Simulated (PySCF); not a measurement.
# C3H5O5S−: a tour of settings, part 2 of 2

PySCF 2.14.0. Atoms count from 0.

## (5) Spin-spin couplings: PBE0/pcSseg-0

The job: settings as JSON, then the geometry in Å.

```
{"job": {"kind": "j", "xc": "PBE0", "basis": "pcSseg-0", "grid": 1}, "charge": -1, "multiplicity": 1}
O      2.638619     0.983752     0.615404
S      1.771426    -0.135611     0.266356
O      2.390830    -1.113756    -0.619989
O      1.092372    -0.736401     1.415908
C      0.443800     0.638051    -0.782926
O     -0.422165     1.402606     0.001849
C     -1.289161     0.456809     0.595799
C     -1.164777    -0.788856    -0.312461
O     -0.339783    -0.351975    -1.371310
H      0.929367     1.252859    -1.538295
H     -2.297124     0.886381     0.602232
H     -0.956891     0.221697     1.610054
H     -0.680372    -1.601299     0.235897
H     -2.116819    -1.114730    -0.740686
```

Method: PBE0/pcSseg-0 indirect spin-spin coupling, non-relativistic, gas phase.

Standard output:

```text
final grid: 60120 points
cycle   1  E = -888.6670040606  dE =  2.681e+00  |g| = 1.496e+00  |ddm| = 4.707e+00
cycle   2  E = -887.9697190239  dE =  6.973e-01  |g| = 2.409e+00  |ddm| = 6.171e+00
cycle   3  E = -889.0968476719  dE = -1.127e+00  |g| = 2.089e-01  |ddm| = 4.256e+00
cycle   4  E = -889.1063759302  dE = -9.528e-03  |g| = 9.666e-02  |ddm| = 5.165e-01
cycle   5  E = -889.1083544127  dE = -1.978e-03  |g| = 2.456e-02  |ddm| = 1.366e-01
cycle   6  E = -889.1084623571  dE = -1.079e-04  |g| = 7.772e-03  |ddm| = 3.241e-02
cycle   7  E = -889.1084721219  dE = -9.765e-06  |g| = 3.303e-03  |ddm| = 1.319e-02
cycle   8  E = -889.1084741865  dE = -2.065e-06  |g| = 4.643e-04  |ddm| = 4.160e-03
cycle   9  E = -889.1084742316  dE = -4.509e-08  |g| = 1.036e-04  |ddm| = 7.584e-04
cycle  10  E = -889.1084742338  dE = -2.233e-09  |g| = 4.651e-05  |ddm| = 1.867e-04
cycle  11  E = -889.1084742342  dE = -4.327e-10  |g| = 1.745e-05  |ddm| = 8.338e-05
converged SCF energy = -889.1084742342

Indirect spin-spin couplings (Hz)
  i      j    bonds     total        FC       PSO       DSO        SD
  0 O    9 H    3      0.291     0.504    -0.110    -0.104         -
  0 O   12 H    5      0.268    -0.008     0.027     0.249         -
  1 S    9 H    2      4.825     4.755    -0.026     0.096         -
  1 S   11 H    4      0.416     0.417    -0.061     0.059         -
  1 S   12 H    4      0.161     0.156    -0.104     0.109         -
  1 S   13 H    4     -0.366    -0.304     0.022    -0.084         -
  2 O    9 H    3      0.287     0.470    -0.168    -0.015         -
  2 O   11 H    5      0.170    -0.008    -0.025     0.203         -
  3 O    9 H    3     -0.718    -0.983    -0.061     0.326         -
  3 O   10 H    5     -1.120    -1.218    -0.011     0.109         -
  3 O   11 H    5      1.048     1.153     0.331    -0.437         -
  3 O   12 H    5      0.753     0.823     0.358    -0.428         -
  3 O   13 H    5     -0.827    -0.932    -0.003     0.109         -
  4 C    9 H    1    204.527   202.792    -0.056     1.790         -
  4 C   10 H    3      4.156     4.437     0.108    -0.389         -
  4 C   11 H    3      0.570     0.715    -0.111    -0.035         -
  4 C   12 H    3     -0.130    -0.041    -0.162     0.073         -
  4 C   13 H    3      6.142     6.449     0.118    -0.424         -
  5 O    9 H    2    -14.204   -14.013    -0.125    -0.066         -
  5 O   10 H    2    -12.013   -11.257    -0.722    -0.034         -
  5 O   11 H    2     -5.361    -4.946    -0.372    -0.043         -
  5 O   12 H    3      0.009     0.074    -0.199     0.135         -
  5 O   13 H    3     -0.788    -0.885    -0.074     0.170         -
  6 C    9 H    3      7.703     8.036     0.189    -0.522         -
  6 C   10 H    1    152.514   150.601     0.692     1.220         -
  6 C   11 H    1    167.391   165.733     0.349     1.309         -
  6 C   12 H    2     -4.395    -4.455    -0.113     0.173         -
  6 C   13 H    2     -2.985    -2.958    -0.055     0.029         -
  7 C    9 H    3      8.266     8.605     0.191    -0.530         -
  7 C   10 H    2     -3.632    -3.594    -0.076     0.038         -
  7 C   11 H    2     -4.162    -4.233    -0.085     0.156         -
  7 C   12 H    1    164.825   163.136     0.341     1.348         -
  7 C   13 H    1    154.983   153.089     0.667     1.226         -
  8 O    9 H    2    -14.256   -14.133    -0.057    -0.065         -
  8 O   10 H    3     -0.368    -0.459    -0.042     0.133         -
  8 O   11 H    3      0.170     0.187    -0.188     0.170         -
  8 O   12 H    2     -4.717    -4.315    -0.351    -0.051         -
  8 O   13 H    2    -11.917   -11.139    -0.742    -0.035         -
  9 H   10 H    4     -1.802    -0.665     0.675    -1.813         -
  9 H   11 H    4     -2.034    -0.739     0.787    -2.083         -
  9 H   12 H    4     -2.018    -0.749     0.771    -2.040         -
  9 H   13 H    4     -1.770    -0.560     0.728    -1.938         -
 10 H   11 H    2     -8.550    -7.887     0.915    -1.579         -
 10 H   12 H    3      2.994     3.984     0.721    -1.712         -
 10 H   13 H    3      5.732     5.379    -0.262     0.615         -
 11 H   12 H    3      7.419     6.461    -0.599     1.557         -
 11 H   13 H    3      1.803     2.674     0.648    -1.518         -
 12 H   13 H    2     -9.163    -8.530     0.891    -1.523         -
```

Run time: 6.9 s. Hardware: 1 thread of Intel Xeon Platinum 8488C, shared host; peak memory 0.66 GiB.

The basis is not made for couplings: without tight functions at the nuclei these values are rough.

Couplings of 1 Hz or more, nine at most for each number of bonds, with means over like pairs (isotopes 13C, 1H, 17O, 33S):

```csv
pair,bonds,J (Hz),Fermi contact (Hz),dihedral (°)
C4–H9,1,204.5,202.8,–
C6–H11,1,166.1,164.4,–
C6–H10,1,153.7,151.8,–
O5–H9,2,-14.2,-14.1,–
O5–H10,2,-12.0,-11.2,–
H10–H11,2,-8.9,-8.2,–
O5–H11,2,-5.0,-4.6,–
S1–H9,2,4.8,4.8,–
C6–H12,2,-4.3,-4.3,–
C6–H13,2,-3.3,-3.3,–
C6–H9,3,8.0,8.3,161
H11–H12,3,7.4,6.5,-6
H10–H13,3,5.7,5.4,-5
C4–H10,3,5.1,5.4,-141
H10–H12,3,2.4,3.3,-131
H9–H11,4,-2.0,-0.7,–
H9–H10,4,-1.8,-0.6,–
```

The spin-dipole term was not solved, so all couplings lack that part.

The response was solved for the nuclei of H alone, so couplings that need other nuclei can be missing.

Quadrupole couplings from the field gradients of the same density:

```csv
atom,isotope,eQq/h (MHz),η
O5,17O,13.3,0.88
O8,17O,13.2,0.87
O3,17O,-11.8,0.04
O0,17O,-11.7,0.05
O2,17O,-11.6,0.04
S1,33S,-5.903,0.37
```

## (6) Excited states and response: mPW1PW91/def2-SVPD

The job, as its differences from that of step 5:

```diff
@@ -1,2 +1,2 @@
-{"job": {"kind": "j", "xc": "PBE0", "basis": "pcSseg-0", "grid": 1}, "charge": -1, "multiplicity": 1}
+{"job": {"kind": "uv", "xc": "mPW1PW91", "basis": "def2-SVPD", "nstates": 1, "ntriplets": 2, "tda": true, "scf": {"max_cycle": 2}}, "charge": -1, "multiplicity": 1}
 O      2.638619     0.983752     0.615404
```

Level: TDA mPW1PW91/def2-SVPD, vertical, gas phase, core orbitals frozen in the response.

Standard output:

```text
final grid: 128272 points
cycle   1  E = -890.6914675733  dE =  2.310e+00  |g| = 1.420e+00  |ddm| = 5.620e+00
cycle   2  E = -889.9487697650  dE =  7.427e-01  |g| = 2.446e+00  |ddm| = 4.076e+00
SCF not converged, last energy = -889.9487697650
```

It took 7.8 s on 1 thread of Intel Xeon Platinum 8488C, shared host; peak memory 0.85 GiB.

Diagnosis: The cap of 2 cycles ended the SCF at a gradient of 2.4e+00. The remedy is to raise the cap. Numbers printed on the way are no properties of the molecule.

## (7) Comparing the runs: electronic excitations

Excitations and ground-state properties, with basis size and wall time:

```csv
run,lowest singlet (eV),brightest (eV),f,gap (eV),α (Å³),functions,time
revPBE/aug-cc-pVDZ,2.87,4.33,0.023,2.87,12.48,256,90 s
LC-wPBE/cc-pVDZ,7.98,10.27,0.051,12.20,8.51,155,53 s
```

## (8) Results

What follows sums up all 2 parts.

```
                                                                         quantity                                                                                     value
                                              lowest singlet (revPBE/aug-cc-pVDZ)                                                               2.87 eV (432 nm), f = 0.000
                                         brightest single state of those computed                                                              state 10, 4.33 eV, f = 0.023
                                                                   lowest triplet                                                                                   2.87 eV
shieldings of C, H, O (KT2/6-311G**, benzene, a mean where the table joins atoms)  C4 79.2, C6 127.1, H11 26.8, H9 26.9, H10 28.3, O3 97.2, O0 118.3, O5 244.2 ppm and more
                                    largest coupling of the table (PBE0/pcSseg-0)                                                                   ¹J(C,H) C4–H9, 204.5 Hz
                                                      range of the lowest singlet                                                                           2.87 to 7.98 eV
                                                    property runs in this session                                           5, of which 1 failed and 0 gave unsound results
```

In words: Single values in the summary come from the first run of each kind that ended normally (revPBE/aug-cc-pVDZ; KT2/6-311G**; PBE0/pcSseg-0), which need not be the best level. The lowest singlet, at 2.87 eV, is HOMO→LUMO 1.00 and is dark; of the 25 states computed, the strongest absorption comes from state 10 at 4.33 eV. The lowest triplet lies 0.00 eV below the lowest singlet (triplets in Tamm-Dancoff, singlets in full TDDFT). The lowest singlet lies above −ε(HOMO); no detachment energy was computed, so the anion's states may not be bound. At KT2/6-311G**: The widest tensor belongs to S1: span 194 ppm, with a paramagnetic part of -841 ppm. Of the pairs tabulated at PBE0/pcSseg-0, C4–H9 couples most strongly (204.5 Hz; Fermi contact 202.8 Hz). Couplings across rotatable bonds belong to this one conformer; where others are populated, the observed values are averages. The lowest singlet runs from 2.87 eV (revPBE/aug-cc-pVDZ) to 7.98 eV (LC-wPBE/cc-pVDZ), while the orbital gap spans 2.87 to 12.20 eV. The lowest state need not be the same one in every run. The runs solved for a few states only, so the brightest column depends on that window. Couplings from bases without tight functions are rough.
